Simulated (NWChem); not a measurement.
C₃H₉BO; SMILES CB(OC)C

```xyz
14

B      0.0113     0.4913     0.0000
C      0.8054     1.8556     0.0000
H      0.5199     2.4679     0.8834
H      0.5199     2.4679    -0.8834
H      1.9050     1.7250     0.0000
C     -1.5733     0.4146     0.0000
H     -1.9456    -0.1468     0.8854
H     -1.9456    -0.1468    -0.8854
H     -2.0608     1.4085     0.0000
O      0.7713    -0.6515     0.0000
C      0.2026    -1.9498     0.0000
H      1.0266    -2.6906     0.0000
H     -0.4274    -2.1261     0.8991
H     -0.4274    -2.1261    -0.8991
```
Atoms are numbered in this order, from 1.

Computed with NWChem. Pople sets run with spherical d functions. Medium grid unless said otherwise, to which SCAN and Minnesota functionals are sensitive. Structure relaxed at the PBE-D3(BJ)/def2-SVP level. Level r2SCAN/6-31G*: single points from the atomic guess with DIIS by default; each run changes one setting, and all converged runs end within 0.3 mHa of each other. NWChem's automatic level shift, which a small gap switches on, acted in some of these runs.

Question: Which setting needs the most SCF iterations, or fails (defaults; occupation smearing of 0.005 Ha; no DIIS, 40 % damping; core-Hamiltonian guess; DIIS on 3 Fock matrices)?

Answer: no DIIS, 40 % damping, with 36 against 8 for the defaults.
```csv
setting,SCF iterations
defaults,8
"no DIIS, 40 % damping",36
core-Hamiltonian guess,21
occupation smearing of 0.005 Ha,8
DIIS on 3 Fock matrices,8
```
